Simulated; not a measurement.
# IrRu2: a closer look at a trial structure, part 2 of 2

This session takes a relaxed cell of IrRu2 and sets out to see whether it has a gap, which orbitals make up the states near it and how charge is shared and repeat the electronic structure at other levels of theory.

DFT PBE, scalar-relativistic, plane waves, PAW. Earlier steps stand in the parts before.

### 3 The same geometry with PBEsol

File input.yaml:

```yaml
crystal:
  lattice:
    - [-1.3531297206, 1.3531297206, 5.7458818698]
    - [1.3531297206, -1.3531297206, 5.7458818698]
    - [1.3531297206, 1.3531297206, -5.7458818698]
  atoms:
    - { symbol: Ru, position: [0.3313656367, 0.3313656367, 0.0] }
    - { symbol: Ru, position: [0.6686343633, 0.6686343633, 0.0] }
    - { symbol: Ir, position: [0.0, 0.0, 0.0] }
basis:
  ecutwfc: 420
kpoints:
  mp_grid: { grid: [24, 24, 24] }
  band_path:
    path:
      - [[0.0, 0.0, 0.0], [0.0, 0.0, 0.5], [0.25, 0.25, 0.25], [0.0, 0.5, 0.0], [0.0, 0.0, 0.0], [0.5, 0.5, -0.5], [0.26386454, 0.73613546, -0.26386454]]
      - [[-0.26386454, 0.26386454, 0.26386454], [0.0, 0.0, 0.0]]
      - [[0.0, 0.0, 0.5], [-0.02772908, 0.02772908, 0.5]]
      - [[0.5, 0.5, -0.02772908], [0.5, 0.5, -0.5]]
    npoints: 14
hamiltonian:
  xc: pbesol
scf:
  occupations: { method: gaussian, width: 0.1 }
  n_extra_bands: 7
output:
  forces: true
  stress: true
  eigenvalues: true
  populations: true
  dos: { projected: true, de: 0.02, nscf_kmesh: { grid: [29, 29, 29] } }
  bader: true
  write_density: true
  write_potential: true
  elf: true
  volumetric_format: npy
```

Run with:

```
dft run input.yaml --threads 1 --pin off --max-ram 2560MiB --backend cpu --events-out ev --progress --plain --runs-dir out
```

Standard output:

```text
Warning: RAYON_NUM_THREADS=1 ignored (pool sized by the plan → 1); use --threads N
basis.fft_grid_basis auto: the FFT boxes are laid along the combinations [[1, -1, 0], [0, 1, 0], [1, 0, 1]] of the cell's own vectors, 3.827, 6.056 and 2.706 Å long. The dense box has 27×45×20 points. Along the cell's own vectors, as sized, it would have 45×45×45, 3.75 times as many. Of the 16 symmetry operations that the crystal satisfies within crystal.symmetry.tolerance (time reversal apart; of a slab, those that keep its plane) the dense box along the cell's own vectors carries 16, and the one as laid loses 14 of those. basis.fft_grid_basis: typed keeps the cell's own vectors: state it where this run's energies or levels are differenced outside the engine with another run's, or held beside a run that keeps those vectors. Those combinations have planes normal to reciprocal vector 3, as the cell's own vectors have. Each planar average written beside output.write_density, output.write_potential has a row for each plane of the box: 20. The volumetric files lie along those combinations, not along the cell's own vectors: a cube or XSF file states them, and fields.json those of NumPy files.
scf.n_extra_bands = 7 over 25 filled bands (N_el = 49.0): the run solves 32 bands
Engine: dft, x86_64-unknown-linux-gnu
Pseudopotentials: kind: paw
Pseudopotential: Ru, paw, valence charge 16, recommended cutoff 420 eV (normal), Ru.paw
Pseudopotential: Ir, paw, valence charge 17, recommended cutoff 420 eV (normal), Ir.paw
Functional definition: PBEsol
  exchange = pbesol_x
  correlation = pbesol_c
Crystal: 3 atoms, lattice volume = 42.082 Å³
Basis set: ecut = 420 eV, 831 PW (Γ), FFT grids on a1−a2, a2, a1+a3, exchange–correlation on 54×90×40 points (8 copies of the dense FFT grid, shifted against one another)
Bands: 32, of which v1, the nominal top of the filled ones, is band 25 counted from 1 (24 counted from 0)
Symmetry: 16 space group operations
Space group: I4/mmm (ITA 139), of the structure as read, at distance tolerance 3.5e-5 Å
k-points: 1063 of 13824
Non-local potential: Ru, projectors of the file, l = 0: 3, l = 1: 2, l = 2: 2, l = 3: 1
Non-local potential: Ir, projectors of the file, l = 0: 3, l = 1: 2, l = 2: 2, l = 3: 1
PAW form: soft (Blöchl's): semilocal exchange-correlation on the pseudo side does not see the compensation charge
PAW frozen core: Ru, regenerated for the run's functional, and the local potential with it (the file was generated under x = pbe(κ = 0.804, μ = 0.2195149727645171), c = pbe(β = 0.06672455060314922))
PAW frozen core: Ir, regenerated for the run's functional, and the local potential with it (the file was generated under x = pbe(κ = 0.804, μ = 0.2195149727645171), c = pbe(β = 0.06672455060314922))
PAW one-centre angular grid: Ru, 590 points (default); XC on 64 Gauss nodes
PAW one-centre angular grid: Ir, 590 points (default); XC on 64 Gauss nodes
Initial density: superposition of atomic densities (neutral atoms: chi_scale 0, normalization atom), corrected by the library's trained network
Initial wavefunctions: pseudopotential atomic-orbital guess
Functional: x = pbesol(κ = 0.804, μ = 0.12345679012345678), c = pbesol(β = 0.046)
SCF iter   1: F=—  HF=-23431.976898 eV  |F-HF|=—  |Δ(HF+E_count)|=         —  Δρ=1.01e-2  dr2=9.97e-2  ethr=1.77e-3  ⟨swp⟩=5.3  Hψ=118581  notcnv=0  defer=23
preconditioner: auto → Kerker (q_TF=auto, 2.798 Å⁻¹)  [metal: Δε(μ)=0.002 eV  Ē_g=8.021 eV  σ=0.100 eV  W_gap=0.01  n_scr=12 (ndim 8)  ℏωp=28.6 eV  f_vac=0.000  D(μ)=2.89/eV (n_scr^D=34)]
SCF iter   2: F=—  HF=-23431.971480 eV  |F-HF|=—  |Δ(HF+E_count)|=   5.42e-3  Δρ=5.60e-3  dr2=4.14e-2  ethr=2.03e-4  ⟨swp⟩=1.0  Hψ=42520  notcnv=0  defer=24
SCF iter   3: F=—  HF=-23431.967269 eV  |F-HF|=—  |Δ(HF+E_count)|=   4.21e-3  Δρ=1.00e-3  dr2=1.58e-3  ethr=8.45e-5  ⟨swp⟩=1.2  Hψ=33044  notcnv=0  defer=24
SCF iter   4: F=—  HF=-23431.967079 eV  |F-HF|=—  |Δ(HF+E_count)|=   1.90e-4  Δρ=2.27e-4  dr2=3.86e-5  ethr=3.22e-6  ⟨swp⟩=2.3  Hψ=49516  notcnv=0  defer=24
SCF iter   5: F=—  HF=-23431.967077 eV  |F-HF|=—  |Δ(HF+E_count)|=   2.25e-6  Δρ=8.39e-5  dr2=2.50e-6  ethr=7.88e-8  ⟨swp⟩=1.8  Hψ=42533  notcnv=0  defer=24
SCF iter   6: F=—  HF=-23431.967076 eV  |F-HF|=—  |Δ(HF+E_count)|=   3.87e-7  Δρ=1.87e-5  dr2=2.87e-7  ethr=5.11e-9  ⟨swp⟩=2.5  Hψ=49215  notcnv=0  defer=24
SCF iter   7: F=-23431.967076 eV  HF=-23431.967076 eV  |F-HF|=2.25e-8  |Δ(HF+E_count)|=   3.43e-8  Δρ=7.62e-6  dr2=3.36e-8  ethr=2.04e-10  ⟨swp⟩=11.1  Hψ=204389  notcnv=0
SCF 1 converged in 7 iterations: F = -23431.967076 eV  dr2 = 3.36e-8
NSCF: frozen V_eff on 130 k-points
NSCF: frozen V_eff on 1800 k-points
SCF converged after 7 iterations
Free energy (F): -23431.967076 eV
Harris-Foulkes:  -23431.967076 eV  (|F-HF|=2.25e-8)
Internal energy: -23431.952717 eV  (E = F + TS)
E sigma→0 (E₀):  -23431.959897 eV
Entropy (-TS):   -0.014359 eV (-4.786 meV/atom)
Fermi energy:    23.487743 eV
--- Per-component energies (eV) ---
  E_band       = -220.491216
  E_kinetic    = 1647.874971
  E_local      = -3641.599731  (includes V_loc(G=0)·N_el)
  E_nonlocal   = 765.270568
  E_hartree    = 1231.282769
  E_xc         = -644.486995
  E_vxc        = -775.791197  (∫ρ·V_xc dr)
  E_paw        = -15887.235222  (= ΣΔE_a)
  E_vpaw       = -678.807961  (= ΣTr[D̂ρ^β])
  E_aug_tail   = -0.000329  (compensation charges beyond the density's cutoff)
  E_ewald      = -6903.830625
  E_core_change = 0.771877  (= ΣΔE_core)
  E_smearing   = -0.014359  (= −TS)
  E_closure    = 0.000000  (closes the sum)
  Σ components = -23431.967076   (vs F -23431.967076, Δ=0.00e0)
--- Forces (eV/Å), atoms counted from 1 ---
  atom   1  Ru     0.00000000    -0.00000000    -0.00070807
  atom   2  Ru     0.00000000    -0.00000000     0.00070807
  atom   3  Ir     0.00000000     0.00000000     0.00000000
  max |Σ_I F_I| component: 1.52e-19 eV/Å
--- Stress (GPa, compression-positive) ---
      -10.759150      -0.000000      -0.000000
       -0.000000     -10.759150       0.000000
        0.000000       0.000000     -10.753298
  P = ⅓ Tr σ = -10.7572 GPa (-107.572 kbar)
--- Band table (eV; the first three rows and the last of 1063) ---
  k-point 0: bands = ["-69.0367", "-49.4760", "-49.3545", "-25.8915", "-25.6634", "-25.6634", "-19.6932", "-19.2431", "-19.2431", "-19.1801", "-19.0385", "-19.0385", "14.3141", "17.1410", "17.5317", "17.8101", "18.2648", "20.5689", "20.5689", "20.6706", "22.6573", "22.8176", "23.0544", "23.2649", "23.5726", "23.5726", "23.8816", "23.8816", "24.2804", "24.5685", "37.9516", "39.0156"]
  k-point 1: bands = ["-69.0359", "-49.4732", "-49.3537", "-25.8900", "-25.6707", "-25.6701", "-19.6891", "-19.2651", "-19.2522", "-19.1646", "-19.0495", "-19.0454", "14.4147", "17.2242", "17.5911", "17.8868", "18.3182", "20.4926", "20.6177", "20.7237", "22.2456", "22.2998", "22.9718", "23.1582", "23.5701", "23.8798", "23.9037", "23.9320", "24.7079", "24.7631", "38.1198", "38.5712"]
  k-point 2: bands = ["-69.0336", "-49.4649", "-49.3513", "-25.8855", "-25.6919", "-25.6898", "-19.6777", "-19.3064", "-19.2787", "-19.1422", "-19.0812", "-19.0657", "14.7107", "17.4675", "17.7676", "18.1105", "18.4761", "20.2754", "20.7426", "20.8821", "21.4699", "21.5782", "22.7163", "23.2029", "23.5644", "23.7160", "23.8756", "23.9128", "25.5251", "25.5460", "37.6406", "38.5960"]
  k-point 1062: bands = ["-69.0367", "-49.4763", "-49.3542", "-25.8918", "-25.6634", "-25.6634", "-19.6710", "-19.2406", "-19.2406", "-19.2034", "-19.0410", "-19.0410", "15.0535", "16.8293", "16.9109", "17.1639", "19.2558", "19.9677", "21.2553", "21.2553", "21.6254", "21.6254", "21.6383", "22.3037", "23.3730", "23.5868", "24.9545", "25.4885", "25.4885", "26.4489", "36.0069", "36.1152"]
--- Löwdin populations: 3 sites ---
  site symbol       q [e]
     0     Ru     15.9543
     1     Ru     15.9543
     2     Ir     16.7032
  spilling = 0.007925 (of n_electrons = 49.000000)
--- Bader charges: 3 sites ---
  site symbol  charge [e]  shift [e]
     0     Ru      0.1258     0.0001
     1     Ru      0.1259     0.0001
     2     Ir     -0.2517     0.0001
  estimated error of the sums over rays = 3.8e-4 e
```

Run time: 5.3 min. Hardware: 1 thread of AMD EPYC (Zen 3), shared host; peak memory 1.7 GiB.

Per atom:

```csv
atom,Löwdin electrons,Bader charge (e),Bader volume (Å³)
Ru1,15.95,+0.13,13.4
Ru2,15.95,+0.13,13.4
Ir3,16.70,-0.25,15.2
```

The Löwdin counts miss 0.39 of the 49 electrons, which the atomic orbitals do not span, so they are no charges.

From bands.tsv, the levels nearest the Fermi level at the path's corners, in eV from the Fermi level:

| point | band 21 | band 22 | band 23 | band 24 | band 25 | band 26 | band 27 | band 28 |
| --- | --- | --- | --- | --- | --- | --- | --- | --- |
| Γ | -0.83 | -0.67 | -0.43 | -0.22 | 0.09 | 0.09 | 0.39 | 0.39 |
| X | -0.37 | 0.03 | 1.46 | 1.92 | 1.99 | 2.05 | 2.05 | 2.93 |
| P | 0.04 | 0.04 | 0.91 | 1.04 | 1.92 | 2.05 | 2.05 | 5.04 |
| N | -2.52 | -2.34 | -2.00 | -0.03 | 0.39 | 0.42 | 1.48 | 1.49 |
| Γ | -0.83 | -0.67 | -0.43 | -0.22 | 0.09 | 0.09 | 0.39 | 0.39 |
| M | -1.86 | -1.86 | -1.85 | -1.18 | -0.12 | 0.10 | 1.47 | 2.00 |
| S | -2.77 | -1.48 | -1.06 | -0.86 | -0.39 | 1.01 | 1.03 | 2.04 |
| S0 | -2.77 | -1.48 | -1.06 | -0.86 | -0.39 | 1.01 | 1.03 | 2.04 |
| Γ | -0.83 | -0.67 | -0.43 | -0.22 | 0.09 | 0.09 | 0.39 | 0.39 |
| X | -0.37 | 0.03 | 1.46 | 1.92 | 1.99 | 2.05 | 2.05 | 2.93 |
| R | -0.34 | 0.05 | 1.40 | 1.50 | 1.90 | 1.97 | 2.01 | 3.43 |
| G | -0.34 | 0.05 | 1.40 | 1.50 | 1.90 | 1.97 | 2.01 | 3.43 |
| M | -1.86 | -1.86 | -1.85 | -1.18 | -0.12 | 0.10 | 1.47 | 2.00 |

Counts of states by energy window (eV from the Fermi level), total and by projection:

| from | to | total | Ru 5s | Ru 4d | Ir 5d |
| --- | --- | --- | --- | --- | --- |
| -8 | -7 | 0.37 | 0.11 | 0.04 | 0.03 |
| -7 | -6 | 1.78 | 0.25 | 0.65 | 0.58 |
| -6 | -5 | 4.09 | 0.41 | 1.88 | 1.64 |
| -5 | -4 | 3.33 | 0.12 | 2.01 | 1.11 |
| -4 | -3 | 3.68 | 0.14 | 2.30 | 1.10 |
| -3 | -2 | 4.79 | 0.19 | 2.97 | 1.43 |
| -2 | -1 | 3.37 | 0.12 | 2.16 | 0.93 |
| -1 | 0 | 3.43 | 0.08 | 2.26 | 0.95 |
| 0 | 1 | 2.96 | 0.07 | 2.05 | 0.75 |
| 1 | 2 | 3.78 | 0.10 | 2.63 | 0.96 |
| 2 | 3 | 0.78 | 0.15 | 0.33 | 0.12 |
| 3 | 4 | 0.77 | 0.18 | 0.20 | 0.09 |
| 4 | 5 | 0.75 | 0.19 | 0.13 | 0.07 |
| 5 | 6 | 0.70 | 0.17 | 0.07 | 0.04 |

A further 24 or so states lie below the table's range.

The maps below are laid out on this run's own conventional cell (a, b, c = 2.706, 2.706, 11.492 Å).

Density in a lattice plane of the grid's cell (edges 2.71 and 11.49 Å, at 0.000 of the third edge), which holds Ru and Ir.

Values in e/Å³, 12 rows by 6 columns:
```
 0.95  0.66  0.37  0.30  0.37  0.65
 0.18  0.22  0.32  0.38  0.31  0.22
 0.91  0.60  0.36  0.30  0.36  0.60
10.05  7.14  1.26  0.39  1.25  7.14
 0.73  0.52  0.34  0.30  0.34  0.51
 0.18  0.23  0.37  0.45  0.37  0.23
 0.73  0.51  0.34  0.30  0.34  0.52
10.05  7.14  1.25  0.39  1.26  7.14
 0.91  0.60  0.36  0.30  0.36  0.60
 0.18  0.22  0.31  0.38  0.32  0.22
 0.95  0.65  0.37  0.30  0.37  0.66
 8.93  6.99  1.37  0.46  1.37  6.99
```
Columns run along the first of these edges and rows up along the second, over one cell in 6 and 12 even steps from the bottom left corner. Atoms in the plane (fractional): Ru at (0.00, 0.33), Ru at (0.00, 0.67), Ir at (0.00, 0.00).

ELF in the same plane.

Ten even steps from ' ' (0.17) to '@' (0.68):
```
@@##..--..##
..::::::::::
  ..::::::..
....::::::..
--..::--::..
%%@@::::::@@
--@@--::--@@
**--..::..--
  ..------..
  ..------..
  ..------..
**--..::..--
--@@--::--@@
%%@@::::::@@
--..::--::..
....::::::..
  ..::::::..
..::::::::::
@@##..--..##
::@@------@@
```
Columns run along the first of these edges and rows up along the second, over one cell in 6 and 20 even steps from the bottom left corner. Atoms in the plane (fractional): Ru at (0.00, 0.33), Ru at (0.00, 0.67), Ir at (0.00, 0.00).

Both are smooth fields of the valence electrons: close to the nuclei they are not physical.

### 4 Comparison of the levels of theory

```
 level  gap (eV)  pressure (GPa)  CPU time  against the first
   PBE      0.00             0.0   5.1 min                × 1
PBEsol      0.00           -10.8   5.3 min                × 1
```

All at the geometry relaxed with the first.

### 5 What came out

This closing draws on all 2 parts.

| quantity | value |
| --- | --- |
| gap | none (metal) |
| states at the Fermi level | 2.68 per eV per cell |
| Bader charges | Ru +0.13, Ir -0.26 e |
| gap (PBEsol) | none (metal) |
| states at the Fermi level (PBEsol) | 2.68 per eV per cell |
| Bader charges (PBEsol) | Ru +0.13, Ir -0.25 e |

**Reading.** Bands cross the Fermi level: a metal at this level of theory. Of the projected weight within 0.25 eV of the Fermi level, the largest part is Ru 4d (68 %) and Ir 5d (29 %). Bader charges reach 0.3 e, so charge transfer in this metal is small. All levels find a metal. At this fixed cell PBEsol gives -10.8 GPa, so it would relax to a smaller volume. Spin-orbit coupling is left out, which matters for the bands of Ir.
